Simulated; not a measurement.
# Na2FeO3: one candidate of a structure search, part 2 of 2

The task: take a trial cell of Na2FeO3 to zero force and stress.

DFT PBE, scalar-relativistic, plane waves, PAW.

### Step 4. Relaxation on the finer mesh

The end of the coarse run is made exact in the group found at a tolerance of 0.06 Å and reduced to its primitive cell.

input.yaml

```yaml
crystal:
  lattice:
    - [-2.0787112283, 2.0787112283, 4.4228313288]
    - [2.0787112283, -2.0787112283, 4.4228313288]
    - [2.0787112283, 2.0787112283, -4.4228313288]
  atoms:
    - { symbol: Na, position: [0.75, 0.25, 0.5] }
    - { symbol: Na, position: [0.25, 0.75, 0.5] }
    - { symbol: Fe, position: [0.0, 0.0, 0.0], spin: 3.1 }
    - { symbol: O, position: [0.5, 0.0, 0.5], spin: 0.21 }
    - { symbol: O, position: [0.0, 0.5, 0.5], spin: 0.21 }
    - { symbol: O, position: [0.5, 0.5, 0.0], spin: 0.21 }
basis:
  ecutwfc: 420
kpoints:
  mp_grid: { grid: [12, 12, 12] }
hamiltonian:
  xc: pbe
scf:
  occupations: { method: gaussian, width: 0.1 }
output:
  forces: true
  stress: true
  eigenvalues: true
  populations: true
magnetization:
  spin_polarized: true
relax:
  adjacent_minimum: "off"
  f_tol: 0.01
  max_steps: 80
  cell: { stress_tol: 0.05 }
```

The run is started by

```sh
$ dft run input.yaml --threads 1 --pin off --max-ram 2560MiB --backend cpu --events-out ev --progress --plain --runs-dir out
```

Output, cut to the lines that bear on the results:

```text
Warning: RAYON_NUM_THREADS=1 ignored (pool sized by the plan → 1); use --threads N
[...]
Pseudopotentials: kind: paw
Pseudopotential: Na, paw, valence charge 9, recommended cutoff 420 eV (normal), Na.paw
Pseudopotential: Fe, paw, valence charge 16, recommended cutoff 420 eV (normal), Fe.paw
Pseudopotential: O, paw, valence charge 6, recommended cutoff 420 eV (normal), O.paw
Functional definition: PBE
[...]
Crystal: 6 atoms, lattice volume = 76.445 Å³
Basis set: ecut = 420 eV, 1515 PW (Γ), exchange–correlation on 72×72×72 points (8 copies of the dense FFT grid, shifted against one another)
Bands: 34, of which v1, the nominal top of the filled ones, is band 26 counted from 1 (25 counted from 0)
Symmetry: 16 space group operations
Space group: I4/mmm (ITA 139), of the structure as read, at distance tolerance 4.2e-5 Å
[...]
  cell:  # Å, volume = 76.6664 Å³
    - [-2.081262253609413, 2.081262253609413, 4.424775119586067]
    - [2.081262253609413, -2.081262253609413, 4.424775119586067]
    - [2.081262253609413, 2.081262253609413, -4.424775119586067]
  atoms:
    - { symbol: Na, position: [0.7500000000000001, 0.24999999999999994, 0.5000000000000001] }
    - { symbol: Na, position: [0.24999999999999994, 0.7500000000000001, 0.5000000000000001] }
    - { symbol: Fe, position: [1.749254927302886e-36, 1.779414495015005e-36, 3.528669422317891e-36] }
    - { symbol: O, position: [0.5, 8.233162120939394e-37, 0.5] }
    - { symbol: O, position: [4.282658615120859e-36, 0.5, 0.5] }
    - { symbol: O, position: [0.5, 0.5, 4.3483496183099136e-36] }
--- Löwdin populations: 6 sites ---
  site symbol       q [e]    m [muB]
     0     Na      8.3331    -0.0391
     1     Na      8.3331    -0.0391
     2     Fe     15.1238     3.0788
     3      O      6.7391     0.1698
     4      O      6.7391     0.1698
     5      O      6.4882     0.0263
  spilling = 0.004684 (of n_electrons = 52.000000)
```

It took 4.7 min on 1 thread of Intel Xeon Platinum 8259CL at 2.50GHz (Skylake/Cascade Lake), shared host; peak memory 0.88 GiB.

Step by step:

| step | E - E(step 1) (eV/cell) | largest force component (eV/Å) | pressure (GPa) | volume (Å³) |
| --- | --- | --- | --- | --- |
| 1 | 0.0000 | 0.0000 | 0.23 | 76.44 |
| 2 | 0.0002 | 0.0000 | 0.11 | 76.56 |
| 3 | 0.0005 | 0.0000 | 0.00 | 76.67 |
| 4 | -0.0002 | 0.0000 | 0.01 | 76.67 |

Step 1 is the start. Step 4 repeats the geometry before it on a plane-wave basis chosen anew for that cell, so its energy need not be comparable with the rows above.

Lengths and angles in the start's conventional setting:

|  | before | after | change |
| --- | --- | --- | --- |
| a (Å) | 4.157 | 4.163 | +0.1 % |
| b (Å) | 4.157 | 4.163 | +0.1 % |
| c (Å) | 8.846 | 8.850 | 0.0 % |
| volume (Å³/atom) | 12.74 | 12.78 | +0.3 % |
| shortest distance (Å) | 2.079 | 2.081 | +0.1 % |
| space group (0.01 Å) | I4/mmm | I4/mmm | same |

Forces and stress were held to the start's 16 operations: a distortion of lower symmetry was not tested.

Site by site:

```tsv
atom	moment in the atom's sphere (μB)	Löwdin electrons
Na1	-0.01	8.33
Na2	-0.01	8.33
Fe3	2.91	15.12
O4	0.13	6.74
O5	0.13	6.74
O6	0.02	6.49
```

The Löwdin counts miss 0.24 of the 52 electrons, which the atomic orbitals do not span, so they are no charges.

### Step 5. Summary of results

The summary covers parts 1 to 2. Changes of volume or cell count from the first structure of part 1.

```
                                                              quantity                                                                      value
                                symmetry at the end (tolerance 0.05 Å)                                               space group I4/mmm (No. 139)
                                                     conventional cell  a = 4.163 Å, b = 4.163 Å, c = 8.850 Å, α = 90.00°, β = 90.00°, γ = 90.00°
                                                                volume                                                              12.78 Å³/atom
energy over the elements (uncorrected; H, N, O, F and Cl as molecules)                                                              -0.22 eV/atom
                                                       gap on the mesh                                                               none (metal)
                                                          total moment                                                               3.34 μB/cell
```

The space group I4/mmm (No. 139) is kept, and the volume per atom shrinks by 11.8 % from the first guess. A negative formation energy is needed for stability but isn't enough; other structures and compounds were not set against it here. No finished test with a distortion of lower symmetry is shown, so the end may be a saddle point. With one magnetic atom in the cell only ferromagnetic order fits, and no U was applied, so an antiferromagnetic state was not tested. Without a U such compounds often come out metallic though many are antiferromagnetic insulators. Other magnetic orders were not searched.
